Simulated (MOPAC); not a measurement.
**C2H6BrNSi (SMILES N/C=C(/[SiH3])Br): PM6-D3H4**

Aim: the vertical ionisation energy of C2H6BrNSi at PM6-D3H4, from 2 runs. 

Program for the calculation: MOPAC 23.2.5.

1 further run of the same task is left out (set aside as unsound or not needed).

### Step 1. The system as given

C2H6BrNSi has 11 atoms, charge 0, and is taken as a singlet. SMILES: `N/C=C(/[SiH3])Br`. Geometry: optimised at PM6-D3H4. This is one conformer, not always the lowest.

Bond lengths: N1–C2 1.383 Å, C2–C3 1.353 Å, C3–Si4 1.838 Å, C3–Br5 1.924 Å, N1–H6 1.013 Å, N1–H7 1.019 Å, C2–H8 1.103 Å, Si4–H9 1.485 Å, Si4–H10 1.485 Å, Si4–H11 1.486 Å. Some angles: N1–C2–C3 122.7°, C2–C3–Si4 130.9°, C2–C3–Br5 116.0°, Si4–C3–Br5 113.1°, N1–C2–H8 115.8°, C3–C2–H8 121.5°, C2–N1–H6 119.7°, C2–N1–H7 121.0°, C3–Si4–H9 110.3°, C3–Si4–H10 110.5°.

### Step 2. Vibrational wavenumbers at PM6-D3H4

mol.mop

```
FORCE THERMO PM6-D3H4 AUX(PRECISION=6) T=10M THREADS=1
C2H6BrNSi
NC=C([SiH3])Br
N -0.944426 1 1.577161 1 -1.219507 1
C -0.631988 1 0.317372 1 -0.742092 1
C 0.256113 1 0.115042 1 0.258968 1
Si 0.862580 1 -1.438281 1 1.033008 1
Br 1.042956 1 1.696978 1 1.021715 1
H -1.672388 1 1.683754 1 -1.915539 1
H -0.560656 1 2.414078 1 -0.783348 1
H -1.137299 1 -0.525895 1 -1.243107 1
H 0.538140 1 -1.452825 1 2.482073 1
H 2.331556 1 -1.566582 1 0.857668 1
H 0.196040 1 -2.594070 1 0.378521 1
```

Launch:

```
$ mopac mol.mop
```

mol.out:

```text
MOPAC v23.2.5
PM6-D3H4 CALCULATION RESULTS
[...]
           Empirical Formula: C2 H6 N Si Br  =    11 atoms
      MOLECULAR POINT GROUP   :   Cs
[...]
 DIPOLE           X         Y         Z       TOTAL
 POINT-CHG.    -0.098    -3.140     0.110     3.143
 HYBRID        -2.075     0.311     0.181     2.106
 SUM           -2.173    -2.829     0.291     3.579
          GRADIENT NORM =   0.09477
[...]
         ENERGY IS NOT MEANINGFULL. ZERO POINT ENERGY PRINTED
[...]
 FREQUENCY           -23.61         Si 4 -- H  9         +33.4% (-99.9%)      0.7%
[...]
 FREQUENCY           128.01         C  3 -- Si 4         +15.3% (357.7%)      1.3%
[...]
 FREQUENCY          2120.36         Si 4 -- H 10         +49.6% ( 71.0%)     98.5%
[...]
 FREQUENCY          2706.13         C  2 -- H  8         +89.7% ( 96.6%)    100.0%
[...]
 FREQUENCY          2760.77         N  1 -- H  7         +74.5% ( 88.4%)     99.7%
[...]
 FREQUENCY          2843.77         N  1 -- H  6         +81.9% ( 89.0%)     98.8%
[...]
   TEMP. (K)   PARTITION FUNCTION   H.O.F.    ENTHALPY  HEAT CAPACITY ENTROPY
                                   KCAL/MOL   CAL/MOLE    CAL/K/MOL  CAL/K/MOL
 298.00  VIB.     0.1996D+03                  3139.8399    19.9426    21.0611
         ROT.     0.3459D+06                   888.2803     2.9808    28.3252
         INT.     0.6903D+08                  4028.1202    22.9234    49.3862
         TRA.     0.1813D+28                  1480.4672     4.9680    40.9652
         TOT.                        5.466    5508.5873    27.8914    90.3514
 200.00  VIB.     0.3389D+02                  1460.7936    14.1832    14.3051
         ROT.     0.1902D+06                   596.1613     2.9808    27.1365
[...]
           FORCE CONSTANT IN CARTESIAN COORDINATES (Millidynes/A)
    ATOM   CHEMICAL       X               Y               Z
   NUMBER   SYMBOL  FORCE CONSTANT  FORCE CONSTANT  FORCE CONSTANT
      1       N       10.722775        7.871267        0.154715
      2       C       10.707896       11.050832        1.953794
      3       C        7.522680        8.525518        1.212775
      4      Si        5.404255        4.506068        4.382861
      5      Br        0.973181        2.545553        0.101812
      6       H        1.964741        3.604856        0.074019
      7       H        2.061930        3.364197        0.092575
      8       H        1.530566        3.489467        0.365896
      9       H        0.493733        0.844588        1.812907
     10       H        0.451684        0.904013        1.795531
[...]
 * JOB ENDED NORMALLY *
[...]
```

Wall time 0.34 s (1 thread of Arm Neoverse V1, shared host).

### Step 3. The doublet cation: a single-point energy at PM6-D3H4

run.mop

```
PM6-D3H4 CHARGE=1 UHF 1SCF DISP AUX(PRECISION=6) T=10M THREADS=1
job C2H6BrNSi

N     -0.944426 +1     1.577161 +1    -1.219507 +1
C     -0.631988 +1     0.317372 +1    -0.742092 +1
C      0.256113 +1     0.115042 +1     0.258968 +1
Si     0.862580 +1    -1.438281 +1     1.033008 +1
Br     1.042956 +1     1.696978 +1     1.021715 +1
H     -1.672388 +1     1.683754 +1    -1.915539 +1
H     -0.560656 +1     2.414078 +1    -0.783348 +1
H     -1.137299 +1    -0.525895 +1    -1.243107 +1
H      0.538140 +1    -1.452825 +1     2.482073 +1
H      2.331556 +1    -1.566582 +1     0.857668 +1
H      0.196040 +1    -2.594070 +1     0.378521 +1
```

Launch:

```
$ mopac run.mop
```

run.out, cut to the lines that bear on the results:

```text
MOPAC v23.2.5
PM6-D3H4 CALCULATION RESULTS
[...]
           Empirical Formula: C2 H6 N Si Br  =    11 atoms
      MOLECULAR POINT GROUP   :   Cs
[...]
     SCF FIELD WAS ACHIEVED
[...]
                              SUM =        194.25275 KCAL/MOL = FINAL HEAT OF FORMATION
          TOTAL ENERGY            =       -799.00730 EV
          ELECTRONIC ENERGY       =      -2768.50170 EV
          CORE-CORE REPULSION     =       1969.49440 EV
          COSMO AREA              =        145.67 SQUARE ANGSTROMS
          COSMO VOLUME            =        140.95 CUBIC ANGSTROMS
          IONIZATION POTENTIAL    =         14.895157 EV
          ALPHA SOMO LUMO (EV)    =        -14.915 -5.662
          BETA  SOMO LUMO (EV)    =        -14.895 -7.554
          NO. OF ALPHA ELECTRONS  =         15
          NO. OF BETA  ELECTRONS  =         14
          MOLECULAR WEIGHT        =        152.0656         POINT GROUP:  Cs
[...]
                             CARTESIAN COORDINATES
   1    N       -0.944426000     1.577161000    -1.219507000
[...]
              NET ATOMIC CHARGES AND DIPOLE CONTRIBUTIONS
  ATOM NO.   TYPE          CHARGE      No. of ELECS.   s-Pop       p-Pop       d-Pop
    1          N          -0.104821        5.1048     1.44071     3.66411
    2          C           0.009881        3.9901     1.12123     2.86889
    3          C          -0.190639        4.1906     1.21975     2.97088
    4         Si           0.382186        3.6178     1.20078     1.89501     0.52203
    5         Br           0.076603        6.9234     1.98647     4.92801     0.00892
    6          H           0.287464        0.7125     0.71254
    7          H           0.291727        0.7083     0.70827
    8          H           0.224108        0.7759     0.77589
    9          H           0.013518        0.9865     0.98648
   10          H           0.014076        0.9859     0.98592
   11          H          -0.004102        1.0041     1.00410
 DIPOLE           X         Y         Z       TOTAL
 POINT-CHG.    -4.779    -1.712    -5.020     7.140
 HYBRID        -0.394     2.232    -0.516     2.324
 SUM           -5.173     0.520    -5.537     7.595
[...]
                    (S**2)  =    0.825119
[...]
 * JOB ENDED NORMALLY *
[...]
```

Run time: 0.04 s. Hardware: 1 thread of Arm Neoverse V1, shared host.

### Step 4. Summary of results

At PM6-D3H4:

| quantity | value |
| --- | --- |
| run 2, PM6-D3H4: heat of formation | 5.5 kcal/mol |
| run 2, PM6-D3H4: lowest harmonic wavenumber | 24i cm⁻¹ (imaginary) |
| run 2, PM6-D3H4: highest harmonic wavenumber | 2844 cm⁻¹ |
| doublet cation: total energy | -29.36298 Eh |
| doublet cation: HOMO energy (over α and β) | -14.89 eV |
| doublet cation: LUMO energy (over α and β) | -7.55 eV |
| doublet cation: dispersion energy | -3.96 kJ/mol |
| doublet cation: heat of formation | 194.3 kcal/mol |
| doublet cation: ⟨S²⟩ | 0.825 |
| vertical ionisation energy (to the doublet cation) | 8.187 eV |

The vertical ionisation energy comes to 8.19 eV (790 kJ/mol). 1 mode is imaginary (lowest 24i cm⁻¹); so small a value may be numerical noise or a very soft motion.
